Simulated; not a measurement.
**Fm³⁺ in [Hg] 5f11 6p5.5 7s0.5: an all-electron calculation**

Aim: the levels, the sizes of the orbitals and the parts of the energy of the fermium ion Fm3+.

Method: scalar-relativistic Kohn-Sham, OLYP, spin-polarised, spherical densities, point nucleus; open shells are filled with parallel spins first. Code: a radial shooting solver on a logarithmic mesh, Libxc functionals.

## 1. The system

```
element       : fermium (Z = 100)
charge        : +3
electrons     : 97
configuration : [Hg] 5f11 6p5.5 7s0.5
```

In the logs a row gives level, spin channel, occupation and eigenvalue; Etot, Ekin, Encl (electron-nucleus), Eh (Hartree) and Exc are energies, all in hartree; err is the last residual, it the number of iterations.

## 2. Self-consistent calculation

Input:

```text
Z 100
configuration [Hg] 5f11 6p5.5 7s0.5
relativity scalar-relativistic
functional optx,lyp
spin polarised
nucleus point
c 137.035999084
```

Run with:

```
> python run_ks.py task.json out
```

All runs below come from this command, one after another.

The log of the run:

```text
1s      1   1.0000       -5255.58169302
2s      1   1.0000       -1016.89074185
2p      1   3.0000        -815.38011677
3s      1   1.0000        -264.34477787
3p      1   3.0000        -209.53767809
3d      1   5.0000        -168.53014759
4s      1   1.0000         -71.38964712
4p      1   3.0000         -53.57231635
4d      1   5.0000         -37.94618757
4f      1   7.0000         -22.13560216
5s      1   1.0000         -17.35631197
5p      1   3.0000         -11.64789293
5d      1   5.0000          -6.29393582
5f      1   7.0000          -1.41425297
6s      1   1.0000          -3.42215452
6p      1   3.0000          -2.05552084
7s      1   0.5000          -0.93737482
1s      2   1.0000       -5255.58043455
2s      2   1.0000       -1016.88914481
2p      2   3.0000        -815.37824340
3s      2   1.0000        -264.32693324
3p      2   3.0000        -209.51857702
3d      2   5.0000        -168.51469754
4s      2   1.0000         -71.37684935
4p      2   3.0000         -53.56087281
4d      2   5.0000         -37.93328779
4f      2   7.0000         -22.11690895
5s      2   1.0000         -17.30205563
5p      2   3.0000         -11.58146397
5d      2   5.0000          -6.21755530
5f      2   4.0000          -1.33418333
6s      2   1.0000          -3.34346769
6p      2   2.5000          -1.99178555
7s      2   0.0000          -0.94098709
Etot -34742.321173819866
Ekin 42698.33503356893
Encl -89539.07206362495
Eh 12659.501259304143
Exc -561.0854030680003
err 1.5926663281808506e-08
it 15
```

Residual by iteration: 2.7e+01, 1.3e+01, 1.8e+00, 1.3e+00, 3.5e-01, 6.8e-02, 4.4e-03, 4.5e-03, 4.3e-04, 2.2e-04, 2.8e-05, 8.1e-06, 9.8e-08, 1.6e-08, 1.6e-08.

## 3. Shells

From the orbitals of this run (lengths in bohr):

| level | occupation | energy (eV) | <r> | outermost maximum (interpolated) | 90 % within | nodes |
| --- | --- | --- | --- | --- | --- | --- |
| 1s up | 1 | -143012 | 0.01196 | 0.00689 | 0.0224 | 0 |
| 1s down | 1 | -143012 | 0.01196 | 0.00689 | 0.0224 | 0 |
| 2s up | 1 | -27671 | 0.05020 | 0.0421 | 0.0788 | 1 |
| 2s down | 1 | -27671 | 0.05020 | 0.0421 | 0.0788 | 1 |
| 2p up | 3 | -22188 | 0.04811 | 0.0371 | 0.0789 | 0 |
| 2p down | 3 | -22188 | 0.04811 | 0.0371 | 0.0789 | 0 |
| 3s up | 1 | -7193.2 | 0.1299 | 0.120 | 0.191 | 2 |
| 3s down | 1 | -7192.7 | 0.1299 | 0.120 | 0.191 | 2 |
| 3p up | 3 | -5701.8 | 0.1364 | 0.125 | 0.204 | 1 |
| 3p down | 3 | -5701.3 | 0.1364 | 0.125 | 0.204 | 1 |
| 3d up | 5 | -4585.9 | 0.1246 | 0.103 | 0.193 | 0 |
| 3d down | 5 | -4585.5 | 0.1246 | 0.103 | 0.193 | 0 |
| 4s up | 1 | -1942.6 | 0.2789 | 0.266 | 0.399 | 3 |
| 4s down | 1 | -1942.3 | 0.2789 | 0.266 | 0.399 | 3 |
| 4p up | 3 | -1457.8 | 0.3047 | 0.289 | 0.439 | 2 |
| 4p down | 3 | -1457.5 | 0.3047 | 0.289 | 0.439 | 2 |
| 4d up | 5 | -1032.6 | 0.3147 | 0.292 | 0.464 | 1 |
| 4d down | 5 | -1032.2 | 0.3147 | 0.292 | 0.464 | 1 |
| 4f up | 7 | -602.34 | 0.3044 | 0.249 | 0.467 | 0 |
| 4f down | 7 | -601.83 | 0.3043 | 0.249 | 0.467 | 0 |
| 5s up | 1 | -472.29 | 0.5657 | 0.542 | 0.797 | 4 |
| 5s down | 1 | -470.81 | 0.5652 | 0.542 | 0.796 | 4 |
| 5p up | 3 | -316.96 | 0.6429 | 0.608 | 0.913 | 3 |
| 5p down | 3 | -315.15 | 0.6421 | 0.608 | 0.911 | 3 |
| 5d up | 5 | -171.27 | 0.7416 | 0.678 | 1.08 | 2 |
| 5d down | 5 | -169.19 | 0.7406 | 0.677 | 1.07 | 2 |
| 6s up | 1 | -93.122 | 1.229 | 1.13 | 1.74 | 5 |
| 6s down | 1 | -90.980 | 1.233 | 1.13 | 1.75 | 5 |
| 6p up | 3 | -55.934 | 1.526 | 1.37 | 2.19 | 4 |
| 6p down | 2.5 | -54.199 | 1.539 | 1.37 | 2.21 | 4 |
| 5f up | 7 | -38.484 | 1.045 | 0.818 | 1.64 | 1 |
| 5f down | 4 | -36.305 | 1.052 | 0.817 | 1.66 | 1 |
| 7s down | 0 | -25.606 | 2.966 | 2.75 | 4.16 | 6 |
| 7s up | 0.5 | -25.507 | 2.906 | 2.65 | 4.13 | 6 |

Radial density 4πr²ρ:

| r (bohr) | 4πr²ρ (e/bohr) |
| --- | --- |
| 0.000687 | 22.64 |
| 0.00109 | 39.21 |
| 0.00175 | 65.15 |
| 0.00279 | 99.07 |
| 0.00447 | 133.6 |
| 0.00710 | 149.1 |
| 0.0114 | 135.9 |
| 0.0181 | 133.8 |
| 0.0288 | 184.6 |
| 0.0462 | 189.8 |
| 0.0734 | 163.9 |
| 0.118 | 191.7 |
| 0.187 | 127.0 |
| 0.300 | 132.8 |
| 0.477 | 53.66 |
| 0.759 | 42.21 |
| 1.22 | 17.53 |
| 1.94 | 4.461 |
| 3.10 | 0.4091 |
| 4.94 | 0.02408 |

Electron localisation function: r (bohr), ELF and a bar.

```
 0.000503  1.00 ##############################
 0.000800  1.00 ##############################
  0.00128  1.00 ##############################
  0.00204  1.00 ##############################
  0.00327  1.00 ##############################
  0.00520  0.98 ##############################
  0.00834  0.88 ##########################
   0.0133  0.44 #############
   0.0211  0.42 #############
   0.0338  0.74 ######################
   0.0538  0.48 ##############
   0.0862  0.53 ################
    0.137  0.58 #################
    0.220  0.52 ###############
    0.350  0.57 #################
    0.556  0.51 ###############
    0.891  0.50 ###############
     1.42  0.51 ###############
     2.27  0.21 ######
     3.61  0.12 ####
```

Slater integrals of the outer shells (eV):

| integral | shells | value |
| --- | --- | --- |
| F0 | 7s, 7s | 8.422 |
| F0 | 7s, 5f | 10.598 |
| G3 | 7s, 5f | 0.642 |
| F0 | 7s, 6p | 10.127 |
| G1 | 7s, 6p | 1.183 |
| F0 | 7s, 6s | 10.419 |
| G0 | 7s, 6s | 0.485 |
| F0 | 5f, 5f | 23.686 |
| F2 | 5f, 5f | 11.797 |
| F4 | 5f, 5f | 7.718 |

X-ray form factor f at sin θ/λ (1/Å): 0.05: 96.08, 0.15: 89.78, 0.25: 80.66, 0.4: 67.53, 0.6: 54.67, 1: 39.18, 1.5: 27.90.

## 4. What came out

| quantity | value |
| --- | --- |
| total energy | -34742.3212 hartree |
| exchange-correlation share of it | 1.61 % |
| −T/E | 1.2290 |
| highest occupied level | 7s up, -25.507 eV |
| most extended occupied level | 7s up, <r> = 2.91 bohr |
| radius at density 0.001 e/bohr³ | 3.66 bohr |
| maxima of the radial density | 5 |

The radial density shows 5 maxima for 7 occupied principal shells; where shells overlap, one shows as a shoulder or not at all. Relativity lifts −T/E to 1.229. This is not the tabulated ground configuration, so its levels and sizes aren't those of the ground state, and no measured value stands beside it.

Run time: the run behind this needed 0.51 s of wall time on one thread (processor not recorded).
